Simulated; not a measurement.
# Al2B2As: a trial structure relaxed, part 2 of 2

Where does this trial cell of Al2B2As go when cell and atoms are let free?

DFT PBE, scalar-relativistic, plane waves, PAW. The steps go on from the part before.

### 4 Full relaxation

The end of the coarse run is made exact in the group found at a tolerance of 0.06 Å and reduced to its primitive cell.

input.yaml reads:

```yaml
crystal:
  lattice:
    - [1.531139273, -6.6049637915, 0.0]
    - [1.531139273, 6.6049637915, 0.0]
    - [0.0, 0.0, 3.1662772636]
  atoms:
    - { symbol: Al, position: [0.3578817179, 0.6421182821, 0.0] }
    - { symbol: Al, position: [0.6421182821, 0.3578817179, 0.0] }
    - { symbol: B, position: [0.2300112357, 0.7699887643, 0.5] }
    - { symbol: B, position: [0.7699887643, 0.2300112357, 0.5] }
    - { symbol: As, position: [0.0, 0.0, 0.5] }
basis:
  ecutwfc: 420
kpoints:
  mp_grid: { grid: [12, 12, 12] }
hamiltonian:
  xc: pbe
scf:
  occupations: { method: gaussian, width: 0.1 }
output:
  forces: true
  stress: true
  eigenvalues: true
  write_density: true
  write_potential: true
  elf: true
  volumetric_format: npy
relax:
  adjacent_minimum: "off"
  f_tol: 0.01
  max_steps: 80
  cell: { stress_tol: 0.05 }
```

Started as:

```console
$ dft run input.yaml --threads 1 --pin off --max-ram 2560MiB --backend cpu --events-out ev --progress --plain --runs-dir out
```

The program printed:

```text
Warning: RAYON_NUM_THREADS=1 ignored (pool sized by the plan → 1); use --threads N
basis.fft_grid_basis auto: the FFT boxes are laid along the combinations [[1, 1, 0], [0, 1, 0], [0, 0, 1]] of the cell's own vectors, 3.062, 6.780 and 3.166 Å long. The dense box has 24×48×24 points. Along the cell's own vectors, as sized, it would have 48×48×24, 2.00 times as many. Of the 8 symmetry operations that the crystal satisfies within crystal.symmetry.tolerance (time reversal apart; of a slab, those that keep its plane) the dense box along the cell's own vectors carries 8, and the one as laid loses 4 of those. basis.fft_grid_basis: typed keeps the cell's own vectors: state it where this run's energies or levels are differenced outside the engine with another run's, or held beside a run that keeps those vectors. Those combinations have planes normal to reciprocal vector 3, as the cell's own vectors have. Each planar average written beside output.write_density, output.write_potential has a row for each plane of the box: 24. The volumetric files lie along those combinations, not along the cell's own vectors: a cube or XSF file states them, and fields.json those of NumPy files.
[... 10 set-up lines as earlier in the session ...]
Crystal: 5 atoms, lattice volume = 64.042 Å³
Basis set: ecut = 420 eV, 1261 PW (Γ), FFT grids on a1+a2, a2, a3, exchange–correlation on 48×96×48 points (8 copies of the dense FFT grid, shifted against one another)
Bands: 19, of which v1, the nominal top of the filled ones, is band 14 counted from 1 (13 counted from 0)
[... 1 set-up line as earlier in the session ...]
Space group: Cmmm (ITA 65), of the structure as read, at distance tolerance 4.0e-5 Å
k-points: 301 of 1728
[... 10 set-up lines as earlier in the session ...]
SCF iter   1: F=—  HF=-6241.675935 eV  |F-HF|=—  |Δ(HF+E_count)|=         —  Δρ=3.30e-3  dr2=4.17e-3  ethr=1.77e-3  ⟨swp⟩=5.7  Hψ=30051  notcnv=0
preconditioner: auto → Kerker (q_TF=auto, 2.363 Å⁻¹)  [metal: Δε(μ)=0.011 eV  Ē_g=9.086 eV  σ=0.100 eV  W_gap=0.06  n_scr=14 (ndim 8)  ℏωp=19.1 eV  f_vac=0.000  D(μ)=1.63/eV (n_scr^D=10)]
SCF iter   2: F=—  HF=-6241.675905 eV  |F-HF|=—  |Δ(HF+E_count)|=   2.99e-5  Δρ=1.92e-3  dr2=1.40e-3  ethr=1.54e-5  ⟨swp⟩=1.1  Hψ=8194  notcnv=0
SCF iter   3: F=—  HF=-6241.676056 eV  |F-HF|=—  |Δ(HF+E_count)|=   1.51e-4  Δρ=2.19e-4  dr2=3.81e-5  ethr=5.20e-6  ⟨swp⟩=2.1  Hψ=7483  notcnv=0
SCF iter   4: F=—  HF=-6241.676034 eV  |F-HF|=—  |Δ(HF+E_count)|=   2.24e-5  Δρ=4.25e-5  dr2=2.79e-6  ethr=1.41e-7  ⟨swp⟩=2.5  Hψ=9251  notcnv=0
SCF iter   5: F=—  HF=-6241.676033 eV  |F-HF|=—  |Δ(HF+E_count)|=   3.40e-7  Δρ=1.19e-5  dr2=8.12e-8  ethr=1.03e-8  ⟨swp⟩=2.0  Hψ=9294  notcnv=0
SCF iter   6: F=-6241.676033 eV  HF=-6241.676033 eV  |F-HF|=2.15e-8  |Δ(HF+E_count)|=   1.13e-7  Δρ=3.51e-6  dr2=1.23e-8  ethr=3.01e-10  ⟨swp⟩=10.0  Hψ=38567  notcnv=0
SCF 1 converged in 6 iterations: F = -6241.676033 eV  dr2 = 1.23e-8
relax step   1: F+E_penalty+E_count = -6241.67603313 eV  Δ(F+E_penalty+E_count) = +0.000e0 eV  max|allowed force component| = 7.177e-2 eV/Å  Δτ_max = 0.0000 Å  P = +0.339 GPa  Ω = 64.042 Å³  (6 SCF iters, dr2 threshold 1.00e-7 eV, accepted)
Crystal: 5 atoms, lattice volume = 65.431 Å³
Basis set: ecut = 420 eV, 1297 PW (Γ), FFT grids on a1+a2, a2, a3, exchange–correlation on 48×96×48 points (8 copies of the dense FFT grid, shifted against one another)
[... 2 set-up lines as earlier in the session ...]
iter 1 solved again at ethr=1.52e-5 eV; its pass at ethr=3.10e-3 eV (dr2=4.10e-3 eV) is discarded
SCF iter   1: F=—  HF=-6241.700526 eV  |F-HF|=—  |Δ(HF+E_count)|=         —  Δρ=2.42e-3  dr2=4.09e-3  ethr=1.52e-5  ⟨swp⟩=1.2  Hψ=37923  notcnv=0
preconditioner: auto → Kerker (q_TF=auto, 2.354 Å⁻¹)  [metal: Δε(μ)=0.011 eV  Ē_g=8.998 eV  σ=0.100 eV  W_gap=0.06  n_scr=14 (ndim 8)  ℏωp=18.9 eV  f_vac=0.000  D(μ)=1.89/eV (n_scr^D=14)]
SCF iter   2: F=—  HF=-6241.699828 eV  |F-HF|=—  |Δ(HF+E_count)|=   6.98e-4  Δρ=1.50e-3  dr2=1.74e-3  ethr=1.51e-5  ⟨swp⟩=1.0  Hψ=5719  notcnv=0
SCF iter   3: F=—  HF=-6241.699322 eV  |F-HF|=—  |Δ(HF+E_count)|=   5.06e-4  Δρ=1.71e-4  dr2=2.70e-5  ethr=6.45e-6  ⟨swp⟩=2.5  Hψ=8078  notcnv=0
SCF iter   4: F=—  HF=-6241.699307 eV  |F-HF|=—  |Δ(HF+E_count)|=   1.50e-5  Δρ=8.25e-5  dr2=5.82e-6  ethr=9.99e-8  ⟨swp⟩=2.0  Hψ=9710  notcnv=0
SCF iter   5: F=—  HF=-6241.699305 eV  |F-HF|=—  |Δ(HF+E_count)|=   2.26e-6  Δρ=3.22e-5  dr2=5.95e-7  ethr=2.16e-8  ⟨swp⟩=2.3  Hψ=8875  notcnv=0
SCF iter   6: F=-6241.699305 eV  HF=-6241.699305 eV  |F-HF|=3.53e-9  |Δ(HF+E_count)|=   5.60e-8  Δρ=5.30e-6  dr2=2.05e-8  ethr=1.85e-9  ⟨swp⟩=8.9  Hψ=38929  notcnv=0
SCF 2 converged in 6 iterations: F = -6241.699305 eV  dr2 = 2.05e-8
relax step   2: F+E_penalty+E_count = -6241.69930515 eV  Δ(F+E_penalty+E_count) = -2.327e-2 eV  max|allowed force component| = 1.597e-1 eV/Å  Δτ_max = 0.0399 Å  P = -0.970 GPa  Ω = 65.431 Å³  energy of the carried Pulay correction = -9.870e-4 eV  (6 SCF iters, dr2 threshold 5.00e-7 eV, accepted)
Crystal: 5 atoms, lattice volume = 64.710 Å³
Basis set: ecut = 420 eV, 1257 PW (Γ), FFT grids on a1+a2, a2, a3, exchange–correlation on 48×96×48 points (8 copies of the dense FFT grid, shifted against one another)
iter 1 solved again at ethr=5.63e-6 eV; its pass at ethr=3.10e-3 eV (dr2=1.52e-3 eV) is discarded
SCF iter   1: F=—  HF=-6241.706170 eV  |F-HF|=—  |Δ(HF+E_count)|=         —  Δρ=8.06e-4  dr2=1.53e-3  ethr=5.63e-6  ⟨swp⟩=2.2  Hψ=33790  notcnv=0
preconditioner: auto → Kerker (q_TF=auto, 2.358 Å⁻¹)  [metal: Δε(μ)=0.003 eV  Ē_g=9.056 eV  σ=0.100 eV  W_gap=0.01  n_scr=14 (ndim 8)  ℏωp=19.0 eV  f_vac=0.000  D(μ)=1.81/eV (n_scr^D=14)]
SCF iter   2: F=—  HF=-6241.705965 eV  |F-HF|=—  |Δ(HF+E_count)|=   2.05e-4  Δρ=4.34e-4  dr2=3.88e-4  ethr=5.63e-6  ⟨swp⟩=1.0  Hψ=5720  notcnv=0
SCF iter   3: F=—  HF=-6241.705882 eV  |F-HF|=—  |Δ(HF+E_count)|=   8.32e-5  Δρ=9.11e-5  dr2=7.31e-6  ethr=1.44e-6  ⟨swp⟩=2.1  Hψ=6822  notcnv=0
SCF iter   4: F=—  HF=-6241.705881 eV  |F-HF|=—  |Δ(HF+E_count)|=   1.23e-6  Δρ=3.00e-5  dr2=8.22e-7  ethr=2.71e-8  ⟨swp⟩=2.0  Hψ=9655  notcnv=0
SCF iter   5: F=-6241.705879 eV  HF=-6241.705879 eV  |F-HF|=4.14e-8  |Δ(HF+E_count)|=   1.27e-6  Δρ=1.02e-5  dr2=8.93e-8  ethr=1.85e-9  ⟨swp⟩=9.6  Hψ=48224  notcnv=0
SCF 3 converged in 5 iterations: F = -6241.705879 eV  dr2 = 8.93e-8
  Residual-converged pass: ⟨swp⟩=1.0  Hψ=6925  notcnv=0  max |occ|·‖R‖ = 7.0e-9 eV (tolerance 1.0e-8 eV)  dr2=8.93e-8  dr2_onsite=1.77e-8  max |Δocc| = 1.4e-12
relax step   3: F+E_penalty+E_count = -6241.70587938 eV  Δ(F+E_penalty+E_count) = -6.574e-3 eV  max|allowed force component| = 1.293e-1 eV/Å  Δτ_max = 0.0142 Å  P = -0.162 GPa  Ω = 64.710 Å³  energy of the carried Pulay correction = -4.772e-4 eV  (5 SCF iters, dr2 threshold 5.00e-7 eV, accepted)
[... 9 lines left out ...]
relax step   4: F+E_penalty+E_count = -6241.70889343 eV  Δ(F+E_penalty+E_count) = -3.014e-3 eV  max|allowed force component| = 8.281e-2 eV/Å  Δτ_max = 0.0114 Å  P = -0.150 GPa  Ω = 64.574 Å³  energy of the carried Pulay correction = -3.808e-4 eV  (5 SCF iters, dr2 threshold 5.00e-7 eV, accepted)
[... 10 lines left out ...]
relax step   5: F+E_penalty+E_count = -6241.71134713 eV  Δ(F+E_penalty+E_count) = -2.454e-3 eV  max|allowed force component| = 1.187e-2 eV/Å  Δτ_max = 0.0204 Å  P = +0.139 GPa  Ω = 64.151 Å³  energy of the carried Pulay correction = -7.857e-5 eV  (6 SCF iters, dr2 threshold 4.29e-7 eV, accepted)
[... 9 lines left out ...]
relax step   6: F+E_penalty+E_count = -6241.71161437 eV  Δ(F+E_penalty+E_count) = -2.672e-4 eV  max|allowed force component| = 1.489e-2 eV/Å  Δτ_max = 0.0040 Å  P = -0.057 GPa  Ω = 64.207 Å³  energy of the carried Pulay correction = -1.185e-4 eV  (5 SCF iters, dr2 threshold 2.46e-7 eV, accepted)
[... 10 lines left out ...]
relax step   7: F+E_penalty+E_count = -6241.71161745 eV  Δ(F+E_penalty+E_count) = -3.081e-6 eV  max|allowed force component| = 2.074e-2 eV/Å  Δτ_max = 0.0083 Å  P = +0.068 GPa  Ω = 64.146 Å³  energy of the carried Pulay correction = -7.484e-5 eV  (6 SCF iters, dr2 threshold 5.44e-8 eV, rejected (line search))
[... 12 lines left out ...]
relax step   8: F+E_penalty+E_count = -6241.71174762 eV  Δ(F+E_penalty+E_count) = -1.333e-4 eV  max|allowed force component| = 9.712e-3 eV/Å  Δτ_max = 0.0018 Å  P = +0.064 GPa  Ω = 64.198 Å³  energy of the carried Pulay correction = -1.117e-4 eV  (8 SCF iters, accepted)
[... 8 lines left out ...]
relax step   9: F+E_penalty+E_count = -6241.71177078 eV  Δ(F+E_penalty+E_count) = -2.316e-5 eV  max|allowed force component| = 4.187e-3 eV/Å  Δτ_max = 0.0009 Å  P = +0.003 GPa  Ω = 64.208 Å³  energy of the carried Pulay correction = -1.191e-4 eV  (4 SCF iters, dr2 threshold 9.09e-8 eV, accepted)
Initial wavefunctions: pseudopotential atomic-orbital guess (no wavefunctions were taken with the density)
iter 1 solved again at ethr=1.04e-8 eV; its pass at ethr=3.10e-3 eV (dr2=2.81e-6 eV) is discarded
SCF iter   1: F=—  HF=-6241.711934 eV  |F-HF|=—  |Δ(HF+E_count)|=         —  Δρ=5.13e-5  dr2=1.86e-7  ethr=1.04e-8  ⟨swp⟩=3.4  Hψ=44490  notcnv=0
preconditioner: auto → Kerker (q_TF=auto, 2.361 Å⁻¹)  [metal: Δε(μ)=0.008 eV  Ē_g=9.077 eV  σ=0.100 eV  W_gap=0.05  n_scr=14 (ndim 8)  ℏωp=19.1 eV  f_vac=0.000  D(μ)=1.64/eV (n_scr^D=10)]
SCF iter   2: F=—  HF=-6241.711929 eV  |F-HF|=—  |Δ(HF+E_count)|=   5.23e-6  Δρ=2.75e-5  dr2=5.11e-8  ethr=6.87e-10  ⟨swp⟩=2.0  Hψ=9709  notcnv=0
SCF iter   3: F=—  HF=-6241.711929 eV  |F-HF|=—  |Δ(HF+E_count)|=   3.35e-7  Δρ=6.42e-6  dr2=3.93e-9  ethr=1.89e-10  ⟨swp⟩=2.0  Hψ=7955  notcnv=0
SCF iter   4: F=—  HF=-6241.711929 eV  |F-HF|=—  |Δ(HF+E_count)|=   1.58e-8  Δρ=6.25e-7  dr2=2.04e-10  ethr=1.45e-11  ⟨swp⟩=2.0  Hψ=9728  notcnv=0
SCF iter   5: F=-6241.711929 eV  HF=-6241.711929 eV  |F-HF|=8.19e-12  |Δ(HF+E_count)|=  8.82e-11  Δρ=1.40e-7  dr2=1.79e-11  ethr=1.00e-12  ⟨swp⟩=6.3  Hψ=26691  notcnv=0
SCF 10 converged in 5 iterations: F = -6241.711929 eV  dr2 = 1.79e-11
relax step  10: F+E_penalty+E_count = -6241.71192942 eV  Δ(F+E_penalty+E_count) = -1.586e-4 eV  max|allowed force component| = 3.937e-3 eV/Å  Δτ_max = 0.0000 Å  P = +0.003 GPa  Ω = 64.208 Å³  stress off target by 3.30e-2 GPa  SCF on the basis re-selected at this cell (its energy is not comparable with the rows above)  (5 SCF iters)
basis re-selected at this cell: Δ(F+E_penalty+E_count) = -1.586e-4 eV, ΔP = +0.001 GPa vs the last step (what re-selecting the basis moved, of the pressure what is left beyond the Pulay correction that the steps carried, after the strain that the cell walked since its last selection, with what the two solves' SCF thresholds leave and, on support functions, any second-order correction that the steps lacked; it is no measure of the basis error at this ecutwfc). This SCF's stress stands 3.30e-2 GPa from its target on what of the cell is left free (relax.cell.stress_tol is 5.00e-2 GPa) and its largest allowed force component is 3.94e-3 eV/Å (relax.f_tol is 1.00e-2 eV/Å): within both
SCF converged after 5 iterations
Free energy (F): -6241.711929 eV
Harris-Foulkes:  -6241.711929 eV  (|F-HF|=8.19e-12)
Internal energy: -6241.703723 eV  (E = F + TS)
E sigma→0 (E₀):  -6241.707826 eV
Entropy (-TS):   -0.008207 eV (-1.641 meV/atom)
Fermi energy:    10.254479 eV
--- Per-component energies (eV) ---
  E_band       = -184.855758
  E_kinetic    = 246.695611
  E_local      = -2153.454782  (includes V_loc(G=0)·N_el)
  E_nonlocal   = -627.291723
  E_hartree    = 1171.432049
  E_xc         = -223.848006
  E_vxc        = -214.676735  (∫ρ·V_xc dr)
  E_paw        = -2925.847445  (= ΣΔE_a)
  E_vpaw       = 221.007722  (= ΣTr[D̂ρ^β])
  E_aug_tail   = -0.000003  (compensation charges beyond the density's cutoff)
  E_ewald      = -1729.389423
  E_smearing   = -0.008207  (= −TS)
  E_closure    = 0.000000  (closes the sum)
  Σ components = -6241.711929   (vs F -6241.711929, Δ=0.00e0)
--- Forces (eV/Å), atoms counted from 1 ---
  atom   1  Al    -0.00000000     0.00393665    -0.00000000
  atom   2  Al     0.00000000    -0.00393665     0.00000000
  atom   3  B     -0.00000000    -0.00190897    -0.00000000
  atom   4  B      0.00000000     0.00190897     0.00000000
  atom   5  As     0.00000000     0.00000000     0.00000000
  max |Σ_I F_I| component: 8.67e-19 eV/Å
--- Stress (GPa, compression-positive) ---
       -0.025591       0.000000      -0.000000
        0.000000       0.002818      -0.000000
       -0.000000      -0.000000       0.032972
  P = ⅓ Tr σ = 0.0034 GPa (0.034 kbar)
--- Band table (eV; the first three rows and the last of 301) ---
  k-point 0: bands = ["-25.8736", "-25.8462", "-25.8445", "-25.8431", "-25.8378", "-3.9799", "-2.1581", "0.9396", "6.4756", "7.2754", "7.8988", "9.0002", "10.9400", "12.1642", "12.6668", "13.6115", "14.0353", "14.4872", "15.5232"]
  k-point 1: bands = ["-25.8731", "-25.8461", "-25.8448", "-25.8423", "-25.8382", "-3.8939", "-2.0809", "1.0336", "6.5120", "6.5535", "7.9686", "9.0586", "10.2002", "12.2377", "12.6589", "13.3920", "14.0913", "14.6312", "16.8693"]
  k-point 2: bands = ["-25.8720", "-25.8461", "-25.8456", "-25.8402", "-25.8392", "-3.6390", "-1.8536", "1.3133", "5.1785", "6.6142", "8.0906", "8.1636", "9.9539", "10.9279", "12.4513", "14.2045", "14.9418", "15.3771", "17.6482"]
  k-point 300: bands = ["-25.8685", "-25.8489", "-25.8458", "-25.8432", "-25.8303", "-1.3144", "-1.2253", "1.0710", "2.9396", "5.1084", "6.4761", "7.0794", "8.9096", "8.9119", "13.7873", "15.4700", "16.0715", "16.4054", "17.0159"]
--- Relaxed structure (9 steps of the walk, 8 accepted, 1 SCFs on fresh bases) ---
  F+E_penalty+E_count = -6241.71192942 eV   max|allowed force component| = 3.937e-3 eV/Å   (the final SCF, on the basis selected at the relaxed cell)
  cell:  # Å, volume = 64.2079 Å³
    - [1.4990918196777168, -6.708797103604655, 0.0]
    - [1.4990918196777168, 6.708797103604655, 0.0]
    - [0.0, 0.0, 3.192168913013118]
  atoms:
    - { symbol: Al, position: [0.3546433466947855, 0.6453566533052144, 0.0] }
    - { symbol: Al, position: [0.6453566533052144, 0.3546433466947855, 0.0] }
    - { symbol: B, position: [0.22661351225790777, 0.7733864877420922, 0.5] }
    - { symbol: B, position: [0.7733864877420922, 0.22661351225790777, 0.5] }
    - { symbol: As, position: [-1.0505574478450533e-19, 1.0505574478450535e-19, 0.5] }
```

It took 3 min on 1 thread of Intel Xeon Platinum 8488C (Sapphire Rapids), shared host; peak memory 0.66 GiB.

The steps of the relaxation:

| step | E - E(step 1) (eV/cell) | largest force component (eV/Å) | pressure (GPa) | volume (Å³) |
| --- | --- | --- | --- | --- |
| 1 | 0.0000 | 0.0718 | 0.34 | 64.04 |
| 2 | -0.0233 | 0.1597 | -0.97 | 65.43 |
| 3 | -0.0298 | 0.1293 | -0.16 | 64.71 |
| 4 | -0.0329 | 0.0828 | -0.15 | 64.57 |
| 5 | -0.0353 | 0.0119 | 0.14 | 64.15 |
| 6 | -0.0356 | 0.0149 | -0.06 | 64.21 |
| 7 | -0.0356 | 0.0207 | 0.07 | 64.15 |
| 8 | -0.0357 | 0.0097 | 0.06 | 64.20 |
| 9 | -0.0357 | 0.0042 | 0.00 | 64.21 |
| 10 | -0.0359 | 0.0039 | 0.00 | 64.21 |

Step 1 is the start. Step 10 repeats the geometry before it on a plane-wave basis chosen anew for that cell, so its energy need not be comparable with the rows above. Step 7 was tried and not accepted.

Lengths and angles in the start's conventional setting:

|  | before | after | change |
| --- | --- | --- | --- |
| a (Å) | 3.062 | 2.998 | -2.1 % |
| b (Å) | 13.210 | 13.418 | +1.6 % |
| c (Å) | 3.166 | 3.192 | +0.8 % |
| volume (Å³/atom) | 12.81 | 12.84 | +0.3 % |
| shortest distance (Å) | 1.620 | 1.625 | +0.3 % |
| space group (0.01 Å) | Cmmm | Cmmm | same |

The run keeps the 8 symmetry operations of the start, so it could not have lowered the symmetry.

The maps below are laid out on this run's own conventional cell (a, b, c = 2.998, 13.418, 3.192 Å).

Density in a lattice plane of the grid's cell (edges 13.42 and 3.19 Å, at 0.000 of the third edge), which holds Al and B and As.

Values in e/Å³, 6 rows by 12 columns:
```
 0.39  0.17  0.21  0.26  0.14  0.18  0.11  0.18  0.14  0.26  0.21  0.17
 5.81  0.27  0.32  0.59  0.21  0.16  0.17  0.16  0.21  0.59  0.32  0.27
33.81  0.34  0.38  0.56  0.18  0.13  0.21  0.13  0.18  0.56  0.38  0.34
 5.81  0.27  0.32  0.59  0.21  0.16  0.17  0.16  0.21  0.59  0.32  0.27
 0.39  0.17  0.21  0.26  0.14  0.18  0.11  0.18  0.14  0.26  0.21  0.17
 0.16  0.14  0.18  0.15  0.07  0.17  0.08  0.17  0.07  0.15  0.18  0.14
```
Columns run along the first of these edges and rows up along the second, over one cell in 12 and 6 even steps from the bottom left corner. Atoms in the plane (fractional): Al at (0.65, 0.00), Al at (0.35, 0.00), B at (0.77, 0.50), B at (0.23, 0.50), As at (0.00, 0.50).

ELF in the same plane.

Ten even steps from '0' (0.03) to '9' (0.63):
```
885588671194249117688558
697497685454345458679479
777390073234443237009377
697497685454345458679479
885588671194249117688558
334563221174147112236543
```
Columns run along the first of these edges and rows up along the second, over one cell in 24 and 6 even steps from the bottom left corner. Atoms in the plane (fractional): Al at (0.65, 0.00), Al at (0.35, 0.00), B at (0.77, 0.50), B at (0.23, 0.50), As at (0.00, 0.50).

Both are smooth fields of the valence electrons: close to the nuclei they are not physical.

The highest ELF values outside the cores: 0.88 on the B–B line, 0.8 Å from B; 0.65 in the shell around As, 0.9 Å from As; 0.61 on the Al–As line, 0.9 Å from Al.

### 5 Changed: mp_grid.grid [10, 10, 10], dispersion d4

input.yaml reads:

```yaml
crystal:
  lattice:
    - [1.4990918197, -6.7087971036, 0.0]
    - [1.4990918197, 6.7087971036, 0.0]
    - [0.0, 0.0, 3.192168913]
  atoms:
    - { symbol: Al, position: [0.3546433467, 0.6453566533, 0.0] }
    - { symbol: Al, position: [0.6453566533, 0.3546433467, 0.0] }
    - { symbol: B, position: [0.2266135123, 0.7733864877, 0.5] }
    - { symbol: B, position: [0.7733864877, 0.2266135123, 0.5] }
    - { symbol: As, position: [0.0, 0.0, 0.5] }
basis:
  ecutwfc: 420
kpoints:
  mp_grid: { grid: [10, 10, 10] }
hamiltonian:
  xc: pbe
  dispersion: d4
scf:
  occupations: { method: gaussian, width: 0.1 }
output:
  forces: true
  eigenvalues: true
  stress: true
```

Started as:

```console
$ dft run input.yaml --threads 1 --pin off --max-ram 2560MiB --backend cpu --events-out ev --progress --plain --runs-dir out
```

The program printed, cut to the lines that bear on the results:

```text
Warning: RAYON_NUM_THREADS=1 ignored (pool sized by the plan → 1); use --threads N
[...]
[... 5 set-up lines as earlier in the session ...]
[...]
Crystal: 5 atoms, lattice volume = 64.208 Å³
Basis set: ecut = 420 eV, 1261 PW (Γ), FFT grids on a1+a2, a2, a3, exchange–correlation on 48×96×48 points (8 copies of the dense FFT grid, shifted against one another)
Bands: 19, of which v1, the nominal top of the filled ones, is band 14 counted from 1 (13 counted from 0)
[... 2 set-up lines as earlier in the session ...]
k-points: 186 of 1000
[...]
SCF converged after 6 iterations
Free energy (F): -6243.453625 eV
[...]
E sigma→0 (E₀):  -6243.449103 eV
Entropy (-TS):   -0.009045 eV (-1.809 meV/atom)
Fermi energy:    10.235696 eV
[...]
--- Forces (eV/Å), atoms counted from 1 ---
  atom   1  Al     0.00000000     0.13611573     0.00000000
  atom   2  Al    -0.00000000    -0.13611573     0.00000000
  atom   3  B     -0.00000000    -0.07921008     0.00000000
  atom   4  B      0.00000000     0.07921008     0.00000000
  atom   5  As     0.00000000     0.00000000     0.00000000
[...]
--- Stress (GPa, compression-positive) ---
       -4.075661       0.000000      -0.000000
        0.000000      -5.013276      -0.000000
       -0.000000      -0.000000      -3.291793
  P = ⅓ Tr σ = -4.1269 GPa (-41.269 kbar)
--- Band table (eV; the first three rows and the last of 186) ---
  k-point 0: bands = ["-25.8638", "-25.8380", "-25.8341", "-25.8341", "-25.8285", "-3.9710", "-2.1470", "0.9376", "6.5060", "7.3034", "7.9012", "9.0023", "10.9340", "12.1576", "12.6847", "13.6313", "14.0282", "14.4881", "15.5198"]
[...]
```

Run time: 12 s. Hardware: 1 thread of Intel Xeon Platinum 8488C (Sapphire Rapids), shared host; peak memory 0.52 GiB.

| run | ending | energy change | pressure (GPa) | gap (eV) | force (eV/Å) | cycles | time |
| --- | --- | --- | --- | --- | --- | --- | --- |
| step 4 | converged | 0 | 0.0 | 0.00 | 0.00 | - | 3 min |
| variant | converged | -348.3 meV/atom (offset of the dispersion model) | -4.1 | 0.00 | 0.14 | 6 | 12 s |

Changing the k-point mesh and dispersion term moves the energy by -348.3 meV/atom, and the pressure goes from 0.0 to -4.1 GPa and the largest force goes from 0.00 to 0.14 eV/Å.

### 6 What came out

What follows sums up all 2 parts. Changes of volume or cell count from the first structure of part 1.

```
                              quantity                                                                       value
symmetry at the end (tolerance 0.05 Å)                                                   space group Cmmm (No. 65)
                     conventional cell  a = 2.998 Å, b = 13.418 Å, c = 3.192 Å, α = 90.00°, β = 90.00°, γ = 90.00°
                                volume                                                               12.84 Å³/atom
              energy over the elements                                                               +0.25 eV/atom
                       gap on the mesh                                                                none (metal)
```

In words: The space group Cmmm (No. 65) is kept, and the volume per atom shrinks by 15.6 % from the first guess. With a positive formation energy it can't be a ground state. No finished test with a distortion of lower symmetry is shown, so the end may be a saddle point.
